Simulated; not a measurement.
# Mg2Tl: one candidate structure

Aim: relax Mg2Tl from this start, MoSi2 (C11b) type (I4/mmm, No. 139), and see where it ends.

Computed with an electronic-structure code (DFT PBE, scalar-relativistic, plane waves, PAW, unless a step's input says otherwise).

## Step 1: The system as given

The structure is tetragonal, space group I4/mmm (No. 139). The conventional cell has a = 3.815 Å, b = 3.815 Å, c = 9.358 Å, α = 90.00°, β = 90.00°, γ = 90.00°. Mg (site symmetry 4mm) is surrounded by 5 Mg at 3.09 to 3.13 Å and 5 Tl at 3.11 to 3.14 Å. Tl (site symmetry 4/mmm) has 10 Mg at 3.11 to 3.14 Å as nearest neighbours.

As a file:

```xyz
3
Lattice="-1.9075 1.9075 4.6792 1.9075 -1.9075 4.6792 1.9075 1.9075 -4.6792" Properties=species:S:1:pos:R:3 pbc="T T T"
Mg    0.0000    0.0000    6.2234
Mg    0.0000    0.0000    3.1351
Tl    0.0000    0.0000    0.0000
```

## Step 2: Quick check of gap, pressure and forces

The input, input.yaml:

```yaml
crystal:
  lattice:
    - [-1.9074550918, 1.9074550918, 4.6792257721]
    - [1.9074550918, -1.9074550918, 4.6792257721]
    - [1.9074550918, 1.9074550918, -4.6792257721]
  atoms:
    - { symbol: Mg, position: [0.665, 0.665, 0.0] }
    - { symbol: Mg, position: [0.335, 0.335, 0.0] }
    - { symbol: Tl, position: [0.0, 0.0, 0.0] }
basis:
  ecutwfc: 420
kpoints:
  mp_grid: { grid: [6, 6, 6] }
hamiltonian:
  xc: pbe
scf:
  occupations: { method: gaussian, width: 0.1 }
  lower_state_search: "off"
output:
  forces: true
  stress: true
  eigenvalues: true
```

On the command line:

```bash
$ dft run input.yaml --threads 1 --pin off --max-ram 2560MiB --backend cpu --events-out ev --progress --plain --runs-dir out
```

Log, cut to the lines that bear on the results:

```text
Warning: RAYON_NUM_THREADS=1 ignored (pool sized by the plan → 1); use --threads N
[...]
Pseudopotentials: kind: paw
Pseudopotential: Mg, paw, valence charge 10, recommended cutoff 420 eV (normal), Mg.paw
Pseudopotential: Tl, paw, valence charge 13, recommended cutoff 420 eV (normal), Tl.paw
Functional definition: PBE
[...]
Crystal: 3 atoms, lattice volume = 68.099 Å³
Basis set: ecut = 420 eV, 1307 PW (Γ), FFT grids on a1+a3, a2+a3, a3, exchange–correlation on 54×54×80 points (8 copies of the dense FFT grid, shifted against one another)
Bands: 21, of which v1, the nominal top of the filled ones, is band 17 counted from 1 (16 counted from 0)
Symmetry: 16 space group operations
[...]
SCF iter   6: F=-15291.736489 eV  HF=-15291.736489 eV  |F-HF|=4.79e-8  |Δ(HF+E_count)|=   2.86e-7  Δρ=9.46e-6  dr2=2.92e-8  ethr=3.03e-10  ⟨swp⟩=6.1  Hψ=2664  notcnv=0
[...]
SCF converged after 6 iterations
Free energy (F): -15291.736489 eV
[...]
E sigma→0 (E₀):  -15291.734262 eV
Entropy (-TS):   -0.004453 eV (-1.484 meV/atom)
Fermi energy:    8.561860 eV
[...]
--- Forces (eV/Å), atoms counted from 1 ---
  atom   1  Mg     0.00000000     0.00000000     0.08757121
  atom   2  Mg    -0.00000000     0.00000000    -0.08757121
  atom   3  Tl     0.00000000     0.00000000    -0.00000000
[...]
--- Stress (GPa, compression-positive) ---
        2.578832      -0.000000       0.000000
       -0.000000       2.578832      -0.000000
        0.000000      -0.000000       4.454388
  P = ⅓ Tr σ = 3.2040 GPa (32.040 kbar)
--- Band table (eV; the first three rows and the last of 30) ---
[... band rows left out ...]
[...]
```

Wall time 1.9 s (1 thread of Arm Neoverse V1, shared host); peak memory 0.31 GiB.

The probe gives pressure 3.2 GPa, largest force 0.09 eV/Å, gap on this mesh none (metal). The gap decides the next run's mesh: 18×18×18 points.

## Step 3: Full relaxation

input.yaml: that of step 2 with these lines changed.

```diff
@@ -12,3 +12,3 @@
 kpoints:
-  mp_grid: { grid: [6, 6, 6] }
+  mp_grid: { grid: [18, 18, 18] }
 hamiltonian:
@@ -17,3 +17,2 @@
   occupations: { method: gaussian, width: 0.1 }
-  lower_state_search: "off"
 output:
@@ -22 +21,6 @@
   eigenvalues: true
+relax:
+  adjacent_minimum: "off"
+  f_tol: 0.01
+  max_steps: 80
+  cell: { stress_tol: 0.05 }
```

On the command line:

```bash
$ dft run input.yaml --threads 1 --pin off --max-ram 2560MiB --backend cpu --events-out ev --progress --plain --runs-dir out
```

Log:

```text
Warning: RAYON_NUM_THREADS=1 ignored (pool sized by the plan → 1); use --threads N
basis.fft_grid_basis auto: the FFT boxes are laid along the combinations [[1, 0, 1], [0, 1, 1], [0, 0, 1]] of the cell's own vectors, 3.815, 3.815 and 5.401 Å long. The dense box has 27×27×40 points. Along the cell's own vectors, as sized, it would have 40×40×40, 2.19 times as many. Of the 16 symmetry operations that the crystal satisfies within crystal.symmetry.tolerance (time reversal apart; of a slab, those that keep its plane) the dense box along the cell's own vectors carries 16, and the one as laid loses 12 of those. basis.fft_grid_basis: typed keeps the cell's own vectors: state it where this run's energies or levels are differenced outside the engine with another run's, or held beside a run that keeps those vectors.
Engine: dft, aarch64-unknown-linux-gnu
[... 4 set-up lines as earlier in the session ...]
  parameter kappa = 0.804
  parameter beta = 0.06672455060314922
  exchange = pbe_x(kappa = kappa, mu = beta*pi^2/3)
  correlation = pbe_c(beta = beta)
Crystal: 3 atoms, lattice volume = 68.099 Å³
Basis set: ecut = 420 eV, 1307 PW (Γ), FFT grids on a1+a3, a2+a3, a3, exchange–correlation on 54×54×80 points (8 copies of the dense FFT grid, shifted against one another)
Bands: 21, of which v1, the nominal top of the filled ones, is band 17 counted from 1 (16 counted from 0)
[... 1 set-up line as earlier in the session ...]
Space group: I4/mmm (ITA 139), of the structure as read, at distance tolerance 4.1e-5 Å
k-points: 480 of 5832
Non-local potential: Mg, projectors of the file, l = 0: 3, l = 1: 2, l = 2: 1
Non-local potential: Tl, projectors of the file, l = 0: 2, l = 1: 2, l = 2: 2, l = 3: 1
PAW form: soft (Blöchl's): semilocal exchange-correlation on the pseudo side does not see the compensation charge
PAW one-centre angular grid: Mg, 110 points (default); XC on 64 Gauss nodes
PAW one-centre angular grid: Tl, 590 points (default); XC on 64 Gauss nodes
Initial density: superposition of atomic densities (neutral atoms: chi_scale 0, normalization atom), corrected by the library's trained network
Initial wavefunctions: pseudopotential atomic-orbital guess
Functional: x = pbe(κ = 0.804, μ = 0.2195149727645171), c = pbe(β = 0.06672455060314922)
SCF iter   1: F=—  HF=-15291.765943 eV  |F-HF|=—  |Δ(HF+E_count)|=         —  Δρ=1.78e-3  dr2=5.06e-3  ethr=1.77e-3  ⟨swp⟩=5.7  Hψ=45401  notcnv=0
preconditioner: auto → Kerker (q_TF=auto, 2.418 Å⁻¹)  [metal: Δε(μ)=0.005 eV  Ē_g=11.671 eV  σ=0.100 eV  W_gap=0.03  n_scr=14 (ndim 8)  ℏωp=18.6 eV  f_vac=0.000  D(μ)=1.05/eV (n_scr^D=2)]
SCF iter   2: F=—  HF=-15291.763570 eV  |F-HF|=—  |Δ(HF+E_count)|=   2.37e-3  Δρ=1.20e-3  dr2=2.38e-3  ethr=1.53e-5  ⟨swp⟩=1.3  Hψ=14187  notcnv=0
SCF iter   3: F=—  HF=-15291.762811 eV  |F-HF|=—  |Δ(HF+E_count)|=   7.58e-4  Δρ=2.59e-4  dr2=5.07e-5  ethr=7.21e-6  ⟨swp⟩=2.0  Hψ=11536  notcnv=0
SCF iter   4: F=—  HF=-15291.762785 eV  |F-HF|=—  |Δ(HF+E_count)|=   2.65e-5  Δρ=7.61e-5  dr2=4.47e-6  ethr=1.54e-7  ⟨swp⟩=2.1  Hψ=17514  notcnv=0
SCF iter   5: F=—  HF=-15291.762783 eV  |F-HF|=—  |Δ(HF+E_count)|=   2.02e-6  Δρ=3.12e-5  dr2=6.44e-7  ethr=1.36e-8  ⟨swp⟩=2.0  Hψ=16874  notcnv=0
SCF iter   6: F=-15291.762783 eV  HF=-15291.762783 eV  |F-HF|=5.08e-9  |Δ(HF+E_count)|=   1.25e-7  Δρ=5.66e-6  dr2=1.35e-8  ethr=3.03e-10  ⟨swp⟩=5.9  Hψ=43925  notcnv=0
SCF 1 converged in 6 iterations: F = -15291.762783 eV  dr2 = 1.35e-8
relax step   1: F+E_penalty+E_count = -15291.76278267 eV  Δ(F+E_penalty+E_count) = +0.000e0 eV  max|allowed force component| = 4.824e-2 eV/Å  Δτ_max = 0.0000 Å  P = +2.945 GPa  Ω = 68.099 Å³  (6 SCF iters, dr2 threshold 1.00e-7 eV, accepted)
Crystal: 3 atoms, lattice volume = 72.863 Å³
Basis set: ecut = 420 eV, 1437 PW (Γ), FFT grids on a1+a3, a2+a3, a3, exchange–correlation on 54×54×80 points (8 copies of the dense FFT grid, shifted against one another)
Initial density: handed on by an earlier stage of this run
Initial wavefunctions: those handed on with the density
iter 1 solved again at ethr=1.97e-5 eV; its pass at ethr=3.10e-3 eV (dr2=6.51e-3 eV) is discarded
SCF iter   1: F=—  HF=-15291.812780 eV  |F-HF|=—  |Δ(HF+E_count)|=         —  Δρ=2.30e-3  dr2=6.68e-3  ethr=1.97e-5  ⟨swp⟩=1.4  Hψ=55052  notcnv=0
preconditioner: auto → Kerker (q_TF=auto, 2.391 Å⁻¹)  [metal: Δε(μ)=0.014 eV  Ē_g=11.426 eV  σ=0.100 eV  W_gap=0.08  n_scr=14 (ndim 8)  ℏωp=17.9 eV  f_vac=0.000  D(μ)=1.00/eV (n_scr^D=2)]
SCF iter   2: F=—  HF=-15291.810831 eV  |F-HF|=—  |Δ(HF+E_count)|=   1.95e-3  Δρ=1.30e-3  dr2=1.90e-3  ethr=1.97e-5  ⟨swp⟩=2.4  Hψ=13901  notcnv=0
SCF iter   3: F=—  HF=-15291.810257 eV  |F-HF|=—  |Δ(HF+E_count)|=   5.74e-4  Δρ=3.39e-4  dr2=8.10e-5  ethr=5.76e-6  ⟨swp⟩=2.0  Hψ=14106  notcnv=0
SCF iter   4: F=—  HF=-15291.810241 eV  |F-HF|=—  |Δ(HF+E_count)|=   1.61e-5  Δρ=5.80e-5  dr2=3.26e-6  ethr=2.45e-7  ⟨swp⟩=2.2  Hψ=13606  notcnv=0
SCF iter   5: F=—  HF=-15291.810242 eV  |F-HF|=—  |Δ(HF+E_count)|=   4.93e-7  Δρ=1.71e-5  dr2=3.42e-7  ethr=9.09e-10  ⟨swp⟩=6.7  Hψ=45723  notcnv=0
SCF iter   6: F=-15291.810241 eV  HF=-15291.810242 eV  |F-HF|=2.33e-8  |Δ(HF+E_count)|=   7.23e-8  Δρ=4.65e-6  dr2=3.24e-8  ethr=9.09e-10  ⟨swp⟩=4.1  Hψ=30897  notcnv=0
SCF 2 converged in 6 iterations: F = -15291.810241 eV  dr2 = 3.24e-8
relax step   2: F+E_penalty+E_count = -15291.81024149 eV  Δ(F+E_penalty+E_count) = -4.746e-2 eV  max|allowed force component| = 4.303e-3 eV/Å  Δτ_max = 0.0077 Å  P = +0.149 GPa  Ω = 72.863 Å³  energy of the carried Pulay correction = -6.727e-4 eV  (6 SCF iters, dr2 threshold 3.00e-7 eV, accepted)
Crystal: 3 atoms, lattice volume = 73.239 Å³
Basis set: ecut = 420 eV, 1453 PW (Γ), FFT grids on a1+a3, a2+a3, a3, exchange–correlation on 54×54×80 points (8 copies of the dense FFT grid, shifted against one another)
iter 1 solved again at ethr=3.61e-7 eV; its pass at ethr=3.10e-3 eV (dr2=1.19e-4 eV) is discarded
SCF iter   1: F=—  HF=-15291.813531 eV  |F-HF|=—  |Δ(HF+E_count)|=         —  Δρ=3.60e-4  dr2=1.22e-4  ethr=3.61e-7  ⟨swp⟩=2.8  Hψ=58447  notcnv=0
preconditioner: auto → Kerker (q_TF=auto, 2.389 Å⁻¹)  [metal: Δε(μ)=0.003 eV  Ē_g=11.333 eV  σ=0.100 eV  W_gap=0.02  n_scr=14 (ndim 8)  ℏωp=17.9 eV  f_vac=0.000  D(μ)=0.95/eV (n_scr^D=2)]
SCF iter   2: F=—  HF=-15291.813503 eV  |F-HF|=—  |Δ(HF+E_count)|=   2.74e-5  Δρ=2.32e-4  dr2=5.28e-5  ethr=3.61e-7  ⟨swp⟩=1.0  Hψ=10080  notcnv=0
SCF iter   3: F=—  HF=-15291.813500 eV  |F-HF|=—  |Δ(HF+E_count)|=   3.64e-6  Δρ=5.08e-5  dr2=4.00e-6  ethr=1.60e-7  ⟨swp⟩=2.0  Hψ=11851  notcnv=0
SCF iter   4: F=-15291.813499 eV  HF=-15291.813499 eV  |F-HF|=1.18e-7  |Δ(HF+E_count)|=   5.34e-7  Δρ=1.28e-5  dr2=2.06e-7  ethr=9.09e-10  ⟨swp⟩=3.9  Hψ=38769  notcnv=0
SCF 3 converged in 4 iterations: F = -15291.813499 eV  dr2 = 2.06e-7
relax step   3: F+E_penalty+E_count = -15291.81349890 eV  Δ(F+E_penalty+E_count) = -3.257e-3 eV  max|allowed force component| = 2.253e-3 eV/Å  Δτ_max = 0.0012 Å  P = -0.051 GPa  Ω = 73.239 Å³  energy of the carried Pulay correction = -7.239e-4 eV  (4 SCF iters, dr2 threshold 3.00e-7 eV, accepted)
Crystal: 3 atoms, lattice volume = 73.543 Å³
Basis set: ecut = 420 eV, 1461 PW (Γ), FFT grids on a1+a3, a2+a3, a3, exchange–correlation on 54×54×80 points (8 copies of the dense FFT grid, shifted against one another)
iter 1 solved again at ethr=3.33e-6 eV; its pass at ethr=3.10e-3 eV (dr2=1.10e-3 eV) is discarded
SCF iter   1: F=—  HF=-15291.819039 eV  |F-HF|=—  |Δ(HF+E_count)|=         —  Δρ=1.00e-3  dr2=1.05e-3  ethr=3.33e-6  ⟨swp⟩=2.3  Hψ=63449  notcnv=0
preconditioner: auto → Kerker (q_TF=auto, 2.387 Å⁻¹)  [metal: Δε(μ)=0.014 eV  Ē_g=11.325 eV  σ=0.100 eV  W_gap=0.08  n_scr=14 (ndim 8)  ℏωp=17.9 eV  f_vac=0.000  D(μ)=1.05/eV (n_scr^D=2)]
SCF iter   2: F=—  HF=-15291.819006 eV  |F-HF|=—  |Δ(HF+E_count)|=   3.31e-5  Δρ=6.67e-4  dr2=5.16e-4  ethr=3.17e-6  ⟨swp⟩=1.0  Hψ=10081  notcnv=0
SCF iter   3: F=—  HF=-15291.818976 eV  |F-HF|=—  |Δ(HF+E_count)|=   3.00e-5  Δρ=1.03e-4  dr2=1.40e-5  ethr=1.56e-6  ⟨swp⟩=1.9  Hψ=11102  notcnv=0
SCF iter   4: F=—  HF=-15291.818962 eV  |F-HF|=—  |Δ(HF+E_count)|=   1.38e-5  Δρ=4.74e-5  dr2=1.71e-6  ethr=4.25e-8  ⟨swp⟩=2.3  Hψ=13578  notcnv=0
SCF iter   5: F=-15291.818962 eV  HF=-15291.818962 eV  |F-HF|=2.97e-9  |Δ(HF+E_count)|=   1.97e-7  Δρ=7.59e-6  dr2=3.98e-8  ethr=9.09e-10  ⟨swp⟩=6.1  Hψ=44319  notcnv=0
SCF 4 converged in 5 iterations: F = -15291.818962 eV  dr2 = 3.98e-8
relax step   4: F+E_penalty+E_count = -15291.81896162 eV  Δ(F+E_penalty+E_count) = -5.463e-3 eV  max|allowed force component| = 1.697e-3 eV/Å  Δτ_max = 0.0032 Å  P = -0.209 GPa  Ω = 73.543 Å³  energy of the carried Pulay correction = -7.651e-4 eV  (5 SCF iters, dr2 threshold 3.00e-7 eV, accepted)
Crystal: 3 atoms, lattice volume = 73.253 Å³
Basis set: ecut = 420 eV, 1413 PW (Γ), FFT grids on a1+a3, a2+a3, a3, exchange–correlation on 54×54×80 points (8 copies of the dense FFT grid, shifted against one another)
iter 1 solved again at ethr=1.58e-7 eV; its pass at ethr=3.10e-3 eV (dr2=5.21e-5 eV) is discarded
SCF iter   1: F=—  HF=-15291.819317 eV  |F-HF|=—  |Δ(HF+E_count)|=         —  Δρ=1.31e-4  dr2=3.50e-5  ethr=1.58e-7  ⟨swp⟩=2.6  Hψ=52990  notcnv=0
preconditioner: auto → Kerker (q_TF=auto, 2.389 Å⁻¹)  [metal: Δε(μ)=0.003 eV  Ē_g=11.336 eV  σ=0.100 eV  W_gap=0.02  n_scr=14 (ndim 8)  ℏωp=17.9 eV  f_vac=0.000  D(μ)=1.04/eV (n_scr^D=2)]
SCF iter   2: F=—  HF=-15291.819301 eV  |F-HF|=—  |Δ(HF+E_count)|=   1.62e-5  Δρ=7.50e-5  dr2=1.25e-5  ethr=1.06e-7  ⟨swp⟩=1.4  Hψ=11575  notcnv=0
SCF iter   3: F=—  HF=-15291.819297 eV  |F-HF|=—  |Δ(HF+E_count)|=   3.53e-6  Δρ=1.70e-5  dr2=7.85e-7  ethr=3.79e-8  ⟨swp⟩=2.0  Hψ=11366  notcnv=0
SCF iter   4: F=-15291.819297 eV  HF=-15291.819297 eV  |F-HF|=1.01e-8  |Δ(HF+E_count)|=   2.27e-7  Δρ=3.70e-6  dr2=1.76e-8  ethr=3.83e-10  ⟨swp⟩=5.7  Hψ=38340  notcnv=0
SCF 5 converged in 4 iterations: F = -15291.819297 eV  dr2 = 1.76e-8
relax step   5: F+E_penalty+E_count = -15291.81929719 eV  Δ(F+E_penalty+E_count) = -3.356e-4 eV  max|allowed force component| = 4.245e-4 eV/Å  Δτ_max = 0.0002 Å  P = -0.076 GPa  Ω = 73.253 Å³  energy of the carried Pulay correction = -7.258e-4 eV  (4 SCF iters, dr2 threshold 1.26e-7 eV, accepted)
Crystal: 3 atoms, lattice volume = 73.052 Å³
Basis set: ecut = 420 eV, 1397 PW (Γ), FFT grids on a1+a3, a2+a3, a3, exchange–correlation on 54×54×80 points (8 copies of the dense FFT grid, shifted against one another)
iter 1 solved again at ethr=4.70e-8 eV; its pass at ethr=3.10e-3 eV (dr2=1.55e-5 eV) is discarded
SCF iter   1: F=—  HF=-15291.819383 eV  |F-HF|=—  |Δ(HF+E_count)|=         —  Δρ=8.44e-5  dr2=1.53e-5  ethr=4.70e-8  ⟨swp⟩=2.6  Hψ=52883  notcnv=0
preconditioner: auto → Kerker (q_TF=auto, 2.390 Å⁻¹)  [metal: Δε(μ)=0.009 eV  Ē_g=11.349 eV  σ=0.100 eV  W_gap=0.05  n_scr=14 (ndim 8)  ℏωp=17.9 eV  f_vac=0.000  D(μ)=1.04/eV (n_scr^D=2)]
SCF iter   2: F=—  HF=-15291.819371 eV  |F-HF|=—  |Δ(HF+E_count)|=   1.20e-5  Δρ=4.84e-5  dr2=5.35e-6  ethr=4.64e-8  ⟨swp⟩=1.5  Hψ=11860  notcnv=0
SCF iter   3: F=—  HF=-15291.819370 eV  |F-HF|=—  |Δ(HF+E_count)|=   1.60e-6  Δρ=1.12e-5  dr2=3.21e-7  ethr=1.62e-8  ⟨swp⟩=2.0  Hψ=11435  notcnv=0
SCF iter   4: F=-15291.819370 eV  HF=-15291.819370 eV  |F-HF|=3.53e-9  |Δ(HF+E_count)|=   9.21e-8  Δρ=2.20e-6  dr2=6.58e-9  ethr=5.67e-11  ⟨swp⟩=3.7  Hψ=40375  notcnv=0
SCF 6 converged in 4 iterations: F = -15291.819370 eV  dr2 = 6.58e-9
relax step   6: F+E_penalty+E_count = -15291.81936955 eV  Δ(F+E_penalty+E_count) = -7.236e-5 eV  max|allowed force component| = 1.008e-3 eV/Å  Δτ_max = 0.0003 Å  P = +0.017 GPa  Ω = 73.052 Å³  energy of the carried Pulay correction = -6.985e-4 eV  (4 SCF iters, dr2 threshold 1.87e-8 eV, accepted)
Initial wavefunctions: pseudopotential atomic-orbital guess (no wavefunctions were taken with the density)
iter 1 solved again at ethr=4.34e-8 eV; its pass at ethr=3.10e-3 eV (dr2=1.43e-5 eV) is discarded
SCF iter   1: F=—  HF=-15291.820057 eV  |F-HF|=—  |Δ(HF+E_count)|=         —  Δρ=9.29e-5  dr2=7.59e-7  ethr=4.34e-8  ⟨swp⟩=3.0  Hψ=72804  notcnv=0
preconditioner: auto → Kerker (q_TF=auto, 2.390 Å⁻¹)  [metal: Δε(μ)=0.008 eV  Ē_g=11.352 eV  σ=0.100 eV  W_gap=0.04  n_scr=14 (ndim 8)  ℏωp=17.9 eV  f_vac=0.000  D(μ)=1.04/eV (n_scr^D=2)]
SCF iter   2: F=—  HF=-15291.820058 eV  |F-HF|=—  |Δ(HF+E_count)|=   9.75e-7  Δρ=4.77e-5  dr2=1.71e-7  ethr=2.30e-9  ⟨swp⟩=2.0  Hψ=13182  notcnv=0
SCF iter   3: F=—  HF=-15291.820061 eV  |F-HF|=—  |Δ(HF+E_count)|=   3.58e-6  Δρ=6.65e-6  dr2=8.13e-9  ethr=5.18e-10  ⟨swp⟩=2.0  Hψ=14153  notcnv=0
SCF iter   4: F=—  HF=-15291.820061 eV  |F-HF|=—  |Δ(HF+E_count)|=   4.66e-8  Δρ=4.48e-7  dr2=2.16e-10  ethr=2.46e-11  ⟨swp⟩=2.0  Hψ=13891  notcnv=0
SCF iter   5: F=—  HF=-15291.820061 eV  |F-HF|=—  |Δ(HF+E_count)|=  1.07e-10  Δρ=1.69e-7  dr2=3.08e-11  ethr=1.00e-12  ⟨swp⟩=6.0  Hψ=44850  notcnv=0
SCF iter   6: F=-15291.820061 eV  HF=-15291.820061 eV  |F-HF|=1.09e-11  |Δ(HF+E_count)|=  2.73e-11  Δρ=5.55e-8  dr2=3.38e-12  ethr=1.00e-12  ⟨swp⟩=5.0  Hψ=39845  notcnv=0
SCF 7 converged in 6 iterations: F = -15291.820061 eV  dr2 = 3.38e-12
relax step   7: F+E_penalty+E_count = -15291.82006144 eV  Δ(F+E_penalty+E_count) = -6.919e-4 eV  max|allowed force component| = 9.147e-4 eV/Å  Δτ_max = 0.0000 Å  P = +0.017 GPa  Ω = 73.052 Å³  stress off target by 3.92e-2 GPa  SCF on the basis re-selected at this cell (its energy is not comparable with the rows above)  (6 SCF iters)
basis re-selected at this cell: Δ(F+E_penalty+E_count) = -6.919e-4 eV, ΔP = -0.000 GPa vs the last step (what re-selecting the basis moved, of the pressure what is left beyond the Pulay correction that the steps carried, after the strain that the cell walked since its last selection, with what the two solves' SCF thresholds leave and, on support functions, any second-order correction that the steps lacked; it is no measure of the basis error at this ecutwfc). This SCF's stress stands 3.92e-2 GPa from its target on what of the cell is left free (relax.cell.stress_tol is 5.00e-2 GPa) and its largest allowed force component is 9.15e-4 eV/Å (relax.f_tol is 1.00e-2 eV/Å): within both
SCF converged after 6 iterations
Free energy (F): -15291.820061 eV
Harris-Foulkes:  -15291.820061 eV  (|F-HF|=1.09e-11)
Internal energy: -15291.814869 eV  (E = F + TS)
E sigma→0 (E₀):  -15291.817465 eV
Entropy (-TS):   -0.005192 eV (-1.731 meV/atom)
Fermi energy:    7.845376 eV
--- Per-component energies (eV) ---
  E_band       = -705.644343
  E_kinetic    = 484.077172
  E_local      = -4093.907542  (includes V_loc(G=0)·N_el)
  E_nonlocal   = 508.022300
  E_hartree    = 1471.738909
  E_xc         = -287.679222
  E_vxc        = -215.824990  (∫ρ·V_xc dr)
  E_paw        = -10750.313902  (= ΣΔE_a)
  E_vpaw       = -331.489135  (= ΣTr[D̂ρ^β])
  E_aug_tail   = 0.000028  (compensation charges beyond the density's cutoff)
  E_ewald      = -2623.752612
  E_smearing   = -0.005192  (= −TS)
  E_closure    = -0.000000  (closes the sum)
  Σ components = -15291.820061   (vs F -15291.820061, Δ=0.00e0)
--- Forces (eV/Å), atoms counted from 1 ---
  atom   1  Mg     0.00000000     0.00000000    -0.00091475
  atom   2  Mg    -0.00000000     0.00000000     0.00091475
  atom   3  Tl     0.00000000     0.00000000     0.00000000
  max |Σ_I F_I| component: 5.20e-18 eV/Å
--- Stress (GPa, compression-positive) ---
        0.005969      -0.000000      -0.000000
       -0.000000       0.005969      -0.000000
        0.000000      -0.000000       0.039166
  P = ⅓ Tr σ = 0.0170 GPa (0.170 kbar)
--- Band table (eV; the first three rows and the last of 480) ---
  k-point 0: bands = ["-68.5946", "-68.5925", "-35.3530", "-35.3530", "-35.3523", "-35.3436", "-35.3436", "-35.3401", "-3.8296", "-3.7455", "-3.6366", "-3.6366", "-3.6141", "-1.0550", "5.8242", "6.0216", "10.6882", "10.6882", "11.6838", "12.2167", "12.2167"]
  k-point 1: bands = ["-68.5946", "-68.5925", "-35.3531", "-35.3528", "-35.3524", "-35.3438", "-35.3436", "-35.3400", "-3.8196", "-3.7395", "-3.6404", "-3.6398", "-3.6199", "-0.9916", "5.8695", "6.0887", "9.9484", "10.3822", "11.3377", "11.6902", "12.5711"]
  k-point 2: bands = ["-68.5945", "-68.5926", "-35.3533", "-35.3527", "-35.3524", "-35.3442", "-35.3436", "-35.3399", "-3.7903", "-3.7229", "-3.6507", "-3.6489", "-3.6372", "-0.8011", "5.9981", "6.2845", "9.0259", "9.7075", "10.4862", "10.8888", "13.9288"]
  k-point 479: bands = ["-68.5944", "-68.5927", "-35.3534", "-35.3534", "-35.3474", "-35.3450", "-35.3432", "-35.3432", "-3.8315", "-3.7396", "-3.6317", "-3.6317", "-3.6136", "-0.3704", "2.1734", "9.7526", "9.7526", "11.0058", "11.9510", "12.6363", "14.2846"]
--- Relaxed structure (6 steps of the walk, 6 accepted, 1 SCFs on fresh bases) ---
  F+E_penalty+E_count = -15291.82006144 eV   max|allowed force component| = 9.147e-4 eV/Å   (the final SCF, on the basis selected at the relaxed cell)
  cell:  # Å, volume = 73.0521 Å³
    - [-1.9016578474181214, 1.9016578474181214, 5.050190285243891]
    - [1.9016578474181214, -1.9016578474181214, 5.050190285243891]
    - [1.9016578474181214, 1.9016578474181214, -5.050190285243891]
  atoms:
    - { symbol: Mg, position: [0.6653602104284231, 0.6653602104284231, 1.1422425690315177e-34] }
    - { symbol: Mg, position: [0.33463978957157703, 0.33463978957157703, 1.306604214743786e-34] }
    - { symbol: Tl, position: [-1.4771223245535207e-19, -1.4771223245535224e-19, -2.1587288541376385e-34] }
```

Wall time 3.3 min (1 thread of Arm Neoverse V1, shared host); peak memory 0.79 GiB.

Relaxation path:

| step | E - E(step 1) (eV/cell) | largest force component (eV/Å) | pressure (GPa) | volume (Å³) |
| --- | --- | --- | --- | --- |
| 1 | 0.0000 | 0.0482 | 2.94 | 68.10 |
| 2 | -0.0475 | 0.0043 | 0.15 | 72.86 |
| 3 | -0.0507 | 0.0023 | -0.05 | 73.24 |
| 4 | -0.0562 | 0.0017 | -0.21 | 73.54 |
| 5 | -0.0565 | 0.0004 | -0.08 | 73.25 |
| 6 | -0.0566 | 0.0010 | 0.02 | 73.05 |
| 7 | -0.0573 | 0.0009 | 0.02 | 73.05 |

Step 1 is the start. Step 7 repeats the geometry before it on a plane-wave basis chosen anew for that cell, so its energy need not be comparable with the rows above.

Lengths and angles in the start's conventional setting:

|  | before | after | change |
| --- | --- | --- | --- |
| a (Å) | 3.815 | 3.803 | -0.3 % |
| b (Å) | 3.815 | 3.803 | -0.3 % |
| c (Å) | 9.358 | 10.100 | +7.9 % |
| volume (Å³/atom) | 22.70 | 24.35 | +7.3 % |
| shortest distance (Å) | 3.088 | 3.166 | +2.5 % |
| space group (0.01 Å) | I4/mmm | I4/mmm | same |

Forces and stress were held to the start's 16 operations: a distortion of lower symmetry was not tested.

(Continued in part 2 of 2.)
